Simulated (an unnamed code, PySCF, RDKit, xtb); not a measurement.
# C5H7NO2Si: which of the isomers drawn lies lowest?, part 3 of 3

Which of a sample of isomers of C5H7NO2Si is the most stable in the gas at 298.15 K, and what are its properties? The sample is small against all isomers, and the most stable one of this formula need not be in it.

xtb, the unnamed code and PySCF; isolated molecules. The steps go on from the part before.

## Step 16: The cation at the same geometry (PBE0/def2-SVPD)

The input, input.yaml:

```yaml
crystal:
  periodic: [false, false, false]
  atoms:
    - {symbol: C, position_ang: [0.297965, 0.690832, 1.973617]}
    - {symbol: C, position_ang: [0.393220, 2.093071, 1.883562]}
    - {symbol: C, position_ang: [0.714795, 2.647228, 0.650880]}
    - {symbol: C, position_ang: [0.933205, 1.805356, -0.449834]}
    - {symbol: C, position_ang: [0.811775, 0.432474, -0.254018]}
    - {symbol: N, position_ang: [0.497747, -0.115425, 0.928314]}
    - {symbol: O, position_ang: [-0.823034, -2.384393, 2.291317]}
    - {symbol: O, position_ang: [-0.009462, 0.130088, 3.152813]}
    - {symbol: Si, position_ang: [0.065700, -1.558102, 3.413628]}
    - {symbol: H, position_ang: [-0.564796, -2.103654, 1.397812]}
    - {symbol: H, position_ang: [1.506179, -1.928350, 3.416783]}
    - {symbol: H, position_ang: [-0.557120, -1.755574, 4.739597]}
    - {symbol: H, position_ang: [0.217373, 2.699792, 2.772772]}
    - {symbol: H, position_ang: [0.798444, 3.731990, 0.544124]}
    - {symbol: H, position_ang: [1.188961, 2.205427, -1.432519]}
    - {symbol: H, position_ang: [0.970647, -0.265347, -1.083581]}
basis:
  gaussian:
    orbitals: def2-SVPD
total_charge: 1
hamiltonian:
  xc: pbe0
magnetization:
  spin_polarized: true
  initial_magnetization: 1
```

Launch:

```sh
$ dft run input.yaml --threads 4 --pin off --max-ram 7830MiB --events-out events.jsonl --progress --plain --runs-dir runs
```

Standard output (excerpt; [...] marks lines left out):

```text
Warning: RAYON_NUM_THREADS=4 ignored (pool sized by the plan → 4); use --threads N
Functional definition: PBE0
  name "PBE0"
[...]
2083 factors; their error is unknown
[...]
mean field -18728.60124042 eV, -688.2634008837 hartree, gradient 5.8e-5 eV, S^2 0.771341; 2 other end points of the search recorded, 0 dependent functions left out
reference -18728.60128474 eV, -688.2634025123 hartree; 37, 36 occupied and 209, 210 virtual orbitals, 2083 factors
Total energy: -18728.60128474 eV, -688.2634025123 hartree
```

Wall time 18 s (4 threads of Arm Neoverse V1, shared host); peak memory 1.2 GiB.

Difference from the parent: 9.02 eV.

## Step 17: The anion at the same geometry (PBE0/def2-SVPD)

The input, input.yaml:

```yaml
crystal:
  periodic: [false, false, false]
  atoms:
    - symbol: C
      position_ang: [0.297965, 0.690832, 1.973617]
    - symbol: C
      position_ang: [0.393220, 2.093071, 1.883562]
    - symbol: C
      position_ang: [0.714795, 2.647228, 0.650880]
    - symbol: C
      position_ang: [0.933205, 1.805356, -0.449834]
    - symbol: C
      position_ang: [0.811775, 0.432474, -0.254018]
    - symbol: "N"
      position_ang: [0.497747, -0.115425, 0.928314]
    - symbol: O
      position_ang: [-0.823034, -2.384393, 2.291317]
    - symbol: O
      position_ang: [-0.009462, 0.130088, 3.152813]
    - symbol: Si
      position_ang: [0.065700, -1.558102, 3.413628]
    - symbol: H
      position_ang: [-0.564796, -2.103654, 1.397812]
    - symbol: H
      position_ang: [1.506179, -1.928350, 3.416783]
    - symbol: H
      position_ang: [-0.557120, -1.755574, 4.739597]
    - symbol: H
      position_ang: [0.217373, 2.699792, 2.772772]
    - symbol: H
      position_ang: [0.798444, 3.731990, 0.544124]
    - symbol: H
      position_ang: [1.188961, 2.205427, -1.432519]
    - symbol: H
      position_ang: [0.970647, -0.265347, -1.083581]
basis:
  gaussian:
    orbitals: def2-SVPD
total_charge: -1
magnetization:
  spin_polarized: true
  initial_magnetization: 1
hamiltonian:
  xc: {name: PBE0}
scf:
  lower_state_search: off
```

Launch:

```sh
$ dft run input.yaml --threads 4 --pin off --max-ram 7830MiB --events-out events.jsonl --progress --plain --runs-dir runs
```

Standard output (excerpt; [...] marks lines left out):

```text
Warning: RAYON_NUM_THREADS=4 ignored (pool sized by the plan → 4); use --threads N
Functional definition: PBE0
  name "PBE0"
[...]
2083 factors; their error is unknown
[...]
mean field -18737.03748832 eV, -688.5734272756 hartree, gradient 9.1e-6 eV, S^2 0.762944; 0 other end points of the search recorded, 0 dependent functions left out
reference -18737.03753560 eV, -688.5734290131 hartree; 38, 37 occupied and 208, 209 virtual orbitals, 2083 factors
Total energy: -18737.03753560 eV, -688.5734290131 hartree
Checks for a lower state left out: stability, starts, cluster_reference, orbital_swaps, neighbouring_geometries, increment
```

Run time: 11 s. Hardware: 4 threads of Arm Neoverse V1, shared host; peak memory 1.1 GiB.

Parent less the species with the added electron: -0.58 eV. The extra electron isn't bound at this geometry, so the number measures the basis, not the molecule.

## Step 18: The triplet at the same geometry (PBE0/def2-SVPD)

Changes to input.yaml since step 17:

```diff
@@ -38,9 +38,6 @@
     orbitals: def2-SVPD
-total_charge: -1
 magnetization:
   spin_polarized: true
-  initial_magnetization: 1
+  initial_magnetization: 2
 hamiltonian:
   xc: {name: PBE0}
-scf:
-  lower_state_search: off
```

Launch:

```sh
$ dft run input.yaml --threads 4 --pin off --max-ram 7830MiB --events-out events.jsonl --progress --plain --runs-dir runs
```

Standard output (excerpt; [...] marks lines left out):

```text
Warning: RAYON_NUM_THREADS=4 ignored (pool sized by the plan → 4); use --threads N
Functional definition: PBE0
  name "PBE0"
[...]
2083 factors; their error is unknown
[...]
mean field -18733.69202408 eV, -688.4504837322 hartree, gradient 9.7e-6 eV, S^2 2.009698; 6 other end points of the search recorded, 0 dependent functions left out
reference -18733.69206749 eV, -688.4504853278 hartree; 38, 36 occupied and 208, 210 virtual orbitals, 2083 factors
Total energy: -18733.69206749 eV, -688.4504853278 hartree
```

Wall time 47 s (4 threads of Arm Neoverse V1, shared host); peak memory 1.8 GiB.

It lies 3.93 eV above the singlet.

## Step 19: Outcome

The summary covers parts 1 to 3.

```
                                           quantity                                                                    value
                             lowest structure found                                                O[SiH2]Oc1ccccn1, singlet
                                      next finalist               O=C(O[SiH3])c1cc[nH]c1, singlet, 33.5 kcal/mol higher in G
          share at equilibrium, among the finalists                                                                  100.0 %
                                             funnel  39 starts, 36 minima at GFN2-xTB, 6 screening runs, 3 relaxed, 3 ranked
                     dipole moment (PBE0/def2-SVPD)                                                                   3.07 D
                       HOMO energy (PBE0/def2-SVPD)                                                                 -7.22 eV
                       LUMO energy (PBE0/def2-SVPD)                                                                 -1.17 eV
                     HOMO–LUMO gap (PBE0/def2-SVPD)                                                                  6.05 eV
              lowest excitation (TD-PBE0/def2-SVPD)                                                      5.10 eV (f = 0.068)
       strongest of the states computed, same level                                                      7.16 eV (f = 0.401)
lowest triplet excitation, same level, Tamm-Dancoff                                                                  3.92 eV
                         vertical ionisation energy                                                                  9.02 eV
                         vertical electron affinity                       -0.58 eV (unbound: the value depends on the basis)
                      vertical triplet less singlet                                                                 +3.93 eV
```

`O[SiH2]Oc1ccccn1` comes out lowest. The margin of 33.5 kcal/mol over the next finalist is beyond the usual error of the last level; it says nothing of structures that weren't ranked. r2SCAN-D4/def2-SVP, B3LYP/def2-SVP, HF/def2-SVP and MP2/def2-SVP already put its bonding pattern lowest among the structures in one piece. 2 minima inside the window were never screened. The search is not exhaustive (a finite list of starts, one conformer a finalist), so a lower isomer can't be ruled out. Only 14 drawn patterns were tried, so whole families of isomers are missing, and the result ranks this sample alone. The lowest isomer need not be the one that is made and kept in a bottle, which depends on barriers.
